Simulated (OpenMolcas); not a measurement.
# Ir⁶⁺ among point charges: CASSCF and CASPT2 levels and susceptibility

Aim: the splitting of the states of Ir⁶⁺ in the field of 6 point charges, its lowest levels with spin-orbit coupling and its magnetic susceptibility.

Method: state-averaged CASSCF and CASPT2, spin-orbit coupling by RASSI with atomic mean-field integrals. Code: OpenMolcas 26.06.

### Step 1. The atom as given

```
Species                           : Ir⁶⁺ (iridium, Z = 77, 71 electrons)
Basis                             : ANO-RCC-VTZP [8s7p5d3f1g], 84 functions
Scalar Hamiltonian                : DKH2, point nucleus
Inactive shells                   : 1s 2s 2p 3s 3p 3d 4s 4p 4d 4f 5s 5p
Active space                      : 3 electrons in 5 orbitals (5d)
Some configurations of this space : 5d3
Orbitals                          : optimised for each spin and parity, averaged over all roots
```

Outer shells as boxes (Hund's rule):

5d3
```
5d [↑ ][↑ ][↑ ][  ][  ]
```

The ion sits among 6 point charges of -1.5 e arranged as a trigonal antiprism (D3d), 2.06 Å from the ion, with a polar angle of 47.6° against the regular 54.74°.

Each step is its own input file, run in one work folder so that later steps find the files of earlier ones. Labels, J, g values, rates, χT and fits are worked out afterwards by a script from the matrices that RASSI stores. The input lists half of the charges; inversion (Group=XYZ) makes the rest.

### Step 2. GATEWAY and SEWARD: basis and integrals

a.inp

```
&GATEWAY
Coord
1

Ir 0.0 0.0 0.0
Basis=ANO-RCC-VTZP
Group=XYZ
NoMove
AngMom=0.0 0.0 0.0
AMFI
XField
3 Angstrom 0
0.000000 1.521702 1.388532 -1.500000
1.317833 -0.760851 1.388532 -1.500000
1.317833 0.760851 -1.388532 -1.500000
&SEWARD
```

Run with:

```
> OMP_NUM_THREADS=1 MOLCAS_MEM=1689 MOLCAS_PROJECT=a pymolcas a.inp > a.log
```

The log of the run:

```text
Basis set label: IR.ANO-RCC...8S7P5D3F1G.

      Electronic valence basis set:
      ------------------
      Associated Effective Charge  77.000000 au
      Associated Actual Charge     77.000000 au
      Nuclear Model: Point charge

      Shell  nPrim  nBasis  Cartesian Spherical Contaminant
         s      24       8        X
         p      21       7        X
         d      15       5                 X
         f      11       3                 X
         g       4       1                 X
                  Relativistic Douglas-Kroll-Hess integrals:
                    - DKH order of Hamiltonian: 2
                    - DKH order of Properties : 0
                  Atomic mean-field integrals
```

### Step 3. Reference wave functions, quartets of even parity, 10 roots

a.inp

```
&RASSCF
FileOrb=start.orb
Symmetry=1
Spin=4
nActEl=3 0 0
Inactive=15 19
Ras2=5 0
CIRoot=10 10 1
SDav=10
CIMx=300
Iter=120 100
PrWF=0.3
OrbListing=Nothing
MaxOrb=0
>>> COPY $Project.JobIph JOB001
```

start.orb holds the contracted functions of the basis, ordered by shell, or the orbitals of the step before.

The log of the run, cut to the lines that bear on the results:

```text
[...]
      Number of active orbitals                  5
[...]
      Spin quantum number                      1.5
[...]
      Active orbitals                            5   0
[...]
      Number of CSFs                            10
      Number of root(s) required                10
[...]
      Convergence after  8 iterations
[...]
      Natural orbitals and occupation numbers for root  1
      sym 1:   0.984659   0.015341   1.000000   0.015341   0.984659
      Natural orbitals and occupation numbers for root  2
      sym 1:   0.818263   0.181737   1.000000   0.818263   0.181737
      Natural orbitals and occupation numbers for root  3
      sym 1:   0.818263   0.818263   0.181737   0.181737   1.000000
::    RASSCF root number  1 Total energy: -17816.40857063
::    RASSCF root number  2 Total energy: -17816.39008041
::    RASSCF root number  3 Total energy: -17816.39008040
[...]
::    RASSCF root number  7 Total energy: -17816.36665603
::    RASSCF root number  8 Total energy: -17816.32129222
::    RASSCF root number  9 Total energy: -17816.32129220
::    RASSCF root number 10 Total energy: -17816.28451060
```

### Step 4. Reference wave functions, doublets of even parity, 40 roots

a.inp

```
&RASSCF
FileOrb=start.orb
Symmetry=1
Spin=2
nActEl=3 0 0
Inactive=15 19
Ras2=5 0
CIRoot=40 40 1
SDav=40
CIMx=300
Iter=120 100
PrWF=0.3
OrbListing=Nothing
MaxOrb=0
>>> COPY $Project.JobIph JOB002
```

Run with:

```
> OMP_NUM_THREADS=1 MOLCAS_MEM=1689 MOLCAS_PROJECT=a pymolcas a.inp > a.log
```

The log of the run, cut to the lines that bear on the results:

```text
[...]
      Number of active orbitals                  5
[...]
      Spin quantum number                      0.5
[...]
      Active orbitals                            5   0
[...]
      Number of CSFs                            40
      Number of root(s) required                40
[...]
      Convergence after  7 iterations
[...]
      Natural orbitals and occupation numbers for root  1
      sym 1:   1.025327   0.043005   0.869442   0.086589   0.975636
      Natural orbitals and occupation numbers for root  2
      sym 1:   0.953955   0.040666   1.037300   0.088960   0.879119
      Natural orbitals and occupation numbers for root  3
      sym 1:   0.942729   1.379459   0.506329   0.073475   0.098007
::    RASSCF root number  1 Total energy: -17816.32835082
::    RASSCF root number  2 Total energy: -17816.32835082
::    RASSCF root number  3 Total energy: -17816.32557005
[...]
::    RASSCF root number 27 Total energy: -17816.25802130
::    RASSCF root number 28 Total energy: -17816.25802129
::    RASSCF root number 29 Total energy: -17816.22491318
::    RASSCF root number 30 Total energy: -17816.22468226
```

### Step 5. State interaction with spin-orbit coupling

a.inp

```
&RASSI
NrOfJobIphs=2 10 40
1 2 3 4 5 6 7 8 9 10
1 2 3 4 5 6 7 8 9 10 11 12 13 14 15 16 17 18 19 20 21 22 23 24 25 26 27
28 29 30 31 32 33 34 35 36 37 38 39 40
IphNames
JOB001
JOB002
EJob
SpinOrbit
DIPRint=1.0
SOCoupling=1000.0
Subsets=2
Property=9
'ANGMOM' 1 'ANGMOM' 2 'ANGMOM' 3 'MLTPL  1' 1 'MLTPL  1' 2 'MLTPL  1' 3
'AMFI' 1 'AMFI' 2 'AMFI' 3
SOProperty=3
'ANGMOM' 1 'ANGMOM' 2 'ANGMOM' 3
```

The log of the run:

```text
SPIN-FREE ENERGIES:
  (Shifted by EMIN (a.u.) =     -17816.4085706273)

 SF State       Relative EMIN(au)   Rel lowest level(eV)    D:o, cm**(-1)      L_eff

     1             0.0000000000        0.0000000000              0.0000         3.0
     2             0.0184902170        0.5031444355           4058.1336         2.9
     3             0.0184902285        0.5031447493           4058.1361         2.9
     4             0.0323359754        0.8799067158           7096.9263         3.0
     5             0.0381916981        1.0392490491           8382.1089         2.9
     6             0.0419145892        1.1405540756           9199.1890         3.0
     7             0.0419145926        1.1405541696           9199.1898         3.0
    11             0.0802198065        2.1828921397          17606.2125         4.2
    12             0.0802198077        2.1828921706          17606.2127         4.2
    13             0.0830005732        2.2585606566          18216.5202         4.0
    14             0.0830005814        2.2585608804          18216.5220         4.0
     8             0.0872784123        2.3749665874          19155.3974         1.1
     9             0.0872784290        2.3749670419          19155.4010         1.1
    15             0.0899769496        2.4483975299          19747.6579         3.9
    16             0.0939548921        2.5566428598          20620.7153         4.0
    17             0.0968898982        2.6365084442          21264.8747         3.6
    18             0.1022642778        2.7827527615          22444.4147         3.9
    19             0.1022642815        2.7827528636          22444.4155         3.9
    20             0.1039471390        2.8285457489          22813.7600         4.2
    21             0.1039471509        2.8285460733          22813.7626         4.2
    22             0.1084458296        2.9509613557          23801.1085         3.4
    23             0.1114695514        3.0332410188          24464.7387         3.7
    24             0.1114695574        3.0332411807          24464.7400         3.7
    25             0.1191785240        3.2430128493          26156.6626         4.6
    10             0.1240600242        3.3758452354          27228.0281         1.2
    26             0.1267833708        3.4499512721          27825.7336         4.5
    27             0.1267833740        3.4499513587          27825.7343         4.5
    28             0.1290054658        3.5104175574          28313.4270         4.1
    29             0.1304458231        3.5496116773          28629.5489         4.1
    30             0.1304458319        3.5496119154          28629.5509         4.1
    31             0.1347543825        3.6668535512          29575.1684         4.1
    32             0.1347543919        3.6668538064          29575.1705         4.1
    33             0.1384867331        3.7684159833          30394.3247         3.2
    34             0.1388754003        3.7789921568          30479.6273         2.9
    35             0.1388754053        3.7789922925          30479.6284         2.9
    36             0.1454537909        3.9579992859          31923.4171         4.5
    37             0.1505493268        4.0966558807          33041.7580         3.2
    38             0.1505493362        4.0966561370          33041.7601         3.2
    39             0.1836574455        4.9975736871          40308.1502         3.0
    40             0.1838883680        5.0038574089          40358.8318         3.0
Eigenvalues of complex Hamiltonian:
   -----------------------------------
  (Shifted by EMIN (a.u.) =     -17816.4085706273)

 SO State       Relative EMIN(au)   Rel lowest level(eV)    D:o, cm**(-1)     J-value

     1            -0.0582259263        0.0000000000              0.0000         1.5
     2            -0.0582259263        0.0000000000              0.0000         1.5
     3            -0.0452445912        0.3532401212           2849.0737         1.1
     4            -0.0452445912        0.3532401212           2849.0737         1.1
     5            -0.0188960745        1.0702197862           8631.9047         2.1
     6            -0.0188960745        1.0702197862           8631.9047         2.1
     7            -0.0159304287        1.1509191194           9282.7887         2.4
     8            -0.0159304287        1.1509191194           9282.7887         2.4
     9            -0.0063328401        1.4120828109          11389.2160         1.6
    10            -0.0063328401        1.4120828109          11389.2160         1.6
    11             0.0111964193        1.8890782595          15236.4437         3.2
    12             0.0111964193        1.8890782595          15236.4437         3.2
    13             0.0134314905        1.9498976463          15726.9851         2.8
    14             0.0134314905        1.9498976463          15726.9851         2.8
    15             0.0147362642        1.9854023468          16013.3499         3.2
    16             0.0147362642        1.9854023468          16013.3499         3.2
    17             0.0205533482        2.1436932655          17290.0522         1.6
    18             0.0205533482        2.1436932655          17290.0522         1.6
    19             0.0276594762        2.3370608605          18849.6671         1.9
    20             0.0276594762        2.3370608605          18849.6671         1.9
    21             0.0300012042        2.4007825234          19363.6169         3.9
    22             0.0300012042        2.4007825234          19363.6169         3.9
    23             0.0319428083        2.4536162629          19789.7498         2.4
    24             0.0319428083        2.4536162629          19789.7498         2.4
    25             0.0363882210        2.5745821060          20765.4051         3.7
    26             0.0363882210        2.5745821060          20765.4051         3.7
    27             0.0412636157        2.7072483532          21835.4305         3.2
    28             0.0412636157        2.7072483532          21835.4305         3.2
    29             0.0437324454        2.7744286321          22377.2760         3.1
    30             0.0437324454        2.7744286321          22377.2760         3.1
    31             0.0490680356        2.9196174370          23548.3027         1.9
    32             0.0490680356        2.9196174370          23548.3027         1.9
    33             0.0509779320        2.9715883670          23967.4765         1.5
    34             0.0509779320        2.9715883670          23967.4765         1.5
    35             0.0730390559        3.5719021312          28809.3336         2.6
    36             0.0730390559        3.5719021312          28809.3336         2.6
    37             0.0755607862        3.6405219075          29362.7894         2.5
    38             0.0755607862        3.6405219075          29362.7894         2.5
    39             0.0761925891        3.6577141415          29501.4541         2.2
    40             0.0761925891        3.6577141415          29501.4541         2.2
    41             0.0831393617        3.8467454518          31026.0945         3.1
Weights of the five most important spin-orbit-free states for each spin-orbit state.

 SO State  Total energy (au)           Spin-free states, spin, and weights
 -------------------------------------------------------------------------------------------------------
    1        -0.058226       1 1.5  0.3443    2 1.5  0.1817    3 1.5  0.1817    7 1.5  0.0470    6 1.5  0.0470
    2        -0.058226       1 1.5  0.3443    2 1.5  0.1817    3 1.5  0.1817    7 1.5  0.0470    6 1.5  0.0470
    3        -0.045245       1 1.5  0.2469    4 1.5  0.1903    5 1.5  0.1052    3 1.5  0.0886    2 1.5  0.0886
    4        -0.045245       1 1.5  0.2469    4 1.5  0.1903    5 1.5  0.1052    3 1.5  0.0886    2 1.5  0.0886
    5        -0.018896       1 1.5  0.3059    5 1.5  0.1807    4 1.5  0.1496    3 1.5  0.0972    2 1.5  0.0972
    6        -0.018896       1 1.5  0.3059    5 1.5  0.1807    4 1.5  0.1496    3 1.5  0.0972    2 1.5  0.0972
    7        -0.015930       2 1.5  0.2326    3 1.5  0.2326    1 1.5  0.1622    6 1.5  0.1308    7 1.5  0.1308
    8        -0.015930       2 1.5  0.2326    3 1.5  0.2326    1 1.5  0.1622    6 1.5  0.1308    7 1.5  0.1308
    9        -0.006333       4 1.5  0.2008    3 1.5  0.1643    2 1.5  0.1643    5 1.5  0.1604    6 1.5  0.1156
   10        -0.006333       4 1.5  0.2008    3 1.5  0.1643    2 1.5  0.1643    5 1.5  0.1604    6 1.5  0.1156
   11         0.011196       1 1.5  0.2929    2 1.5  0.1146    3 1.5  0.1146    5 1.5  0.1126    4 1.5  0.0780
   12         0.011196       1 1.5  0.2929    2 1.5  0.1146    3 1.5  0.1146    5 1.5  0.1126    4 1.5  0.0780
```

Time for these steps: 9.5 s (1 thread of Arm Neoverse V2, shared host).

States without spin-orbit coupling:

```csv
state,degeneracy,E (cm-1),free-ion L (%)
4A2,1,0,F (97)
4E,2,4058,F (96)
4A1,1,7097,F (100)
4A2,1,8382,F (96)
4E,2,9199,F (99)
2E,2,17606,G (67)
2E,2,18217,G (56)
4E,2,19155,P (96)
2A2,1,19748,G (81)
2A1,1,20621,G (91)
2A1,1,21265,G (68)
2E,2,22444,G (90)
2E,2,22814,H (66)
2A2,1,23801,P (49)
2E,2,24465,H (32)
2A1,1,26157,H (68)
4A2,1,27228,P (93)
2E,2,27826,H (71)
2A2,1,28313,H (63)
2E,2,28630,H (62)
2E,2,29575,H (57)
2A1,1,30394,D (61)
2E,2,30480,D (57)
2A2,1,31923,H (77)
```

With spin-orbit coupling:

| E (cm-1) | Degeneracy | Label | 2S+1 | g |
| --- | --- | --- | --- | --- |
| 0.0 | 2 | E1/2 | 4 | 0.37 0.37 1.07 |
| 2849 | 2 | E3/2 | 4 | 0.00 0.00 1.59 |
| 8632 | 2 | E3/2 | 4 | 0.00 0.00 3.12 |
| 9283 | 2 | E1/2 | 4 | 0.28 1.94 1.94 |
| 11389 | 2 | E1/2 | 4 | 0.23 0.23 4.16 |
| 15236 | 2 | E3/2 | 4 | 0.00 0.00 3.36 |
| 15727 | 2 | E1/2 | 4 | 1.50 1.50 3.41 |
| 16013 | 2 | E1/2 | 4 | 0.06 0.06 0.56 |
| 17290 | 2 | E1/2 | 4 | 0.46 0.46 7.49 |
| 18850 | 2 | E3/2 | 2 | 0.00 0.00 8.78 |
| 19364 | 2 | E1/2 | 4 | 0.39 3.46 3.46 |
| 19790 | 2 | E1/2 | 4 | 0.58 2.74 2.74 |
| 20765 | 2 | E3/2 | 4 | 0.00 0.00 1.67 |
| 21835 | 2 | E1/2 | 2 | 1.94 1.94 6.24 |
| 22377 | 2 | E1/2 | 4 | 0.85 0.85 2.24 |
| 23548 | 2 | E3/2 | 4 | 0.00 0.00 3.31 |
| 23967 | 2 | E1/2 | 4 | 0.69 1.68 1.68 |
| 28809 | 2 | E1/2 | 2 | 1.09 2.40 2.40 |
| 29363 | 2 | E1/2 | 2 | 0.83 2.25 2.25 |
| 29501 | 2 | E3/2 | 2 | 0.00 0.00 8.01 |
| 31026 | 2 | E1/2 | 2 | 1.08 2.59 2.59 |
| 31628 | 2 | E3/2 | 2 | 0.00 0.00 4.21 |
| 32090 | 2 | E1/2 | 4 | 0.06 0.06 7.07 |
| 33269 | 2 | E3/2 | 2 | 0.00 0.00 2.13 |

The table of states holds 24 of 33 computed; the rest, higher up, is left out. Principal g values are given for doublets only; a zero marks a field direction without first-order Zeeman splitting.

Powder χT (cm³ K/mol): 0.04 at 2 K, 0.04 at 5 K, 0.05 at 10 K, 0.05 at 20 K, 0.05 at 50 K, 0.05 at 100 K, 0.06 at 150 K, 0.06 at 200 K, 0.07 at 250 K, 0.07 at 300 K.

Orbitals of the lowest block (energies include the constant potential of the surroundings):

```csv
shell,space,energy (hartree),mean occupation,⟨r²⟩ (bohr²)
1s,inactive,-2806.9933,2.000,0.000388
2s,inactive,-497.4495,2.000,0.00633
2p,inactive,-434.3173,6.000,0.00529
3s,inactive,-119.3417,2.000,0.0413
3p,inactive,-100.4366,6.000,0.0421
3d,inactive,-78.6175,10.000,0.0352
4s,inactive,-27.3073,2.000,0.203
4p,inactive,-20.9598,6.000,0.229
4d,inactive,-12.8067,10.000,0.264
4f,inactive,-3.7445,14.000,0.337
5s,inactive,-4.8572,2.000,1.06
5p,inactive,-3.0168,6.000,1.35
5d,RAS2,,3.000,2.20
```

(Continued in part 2 of 2.)
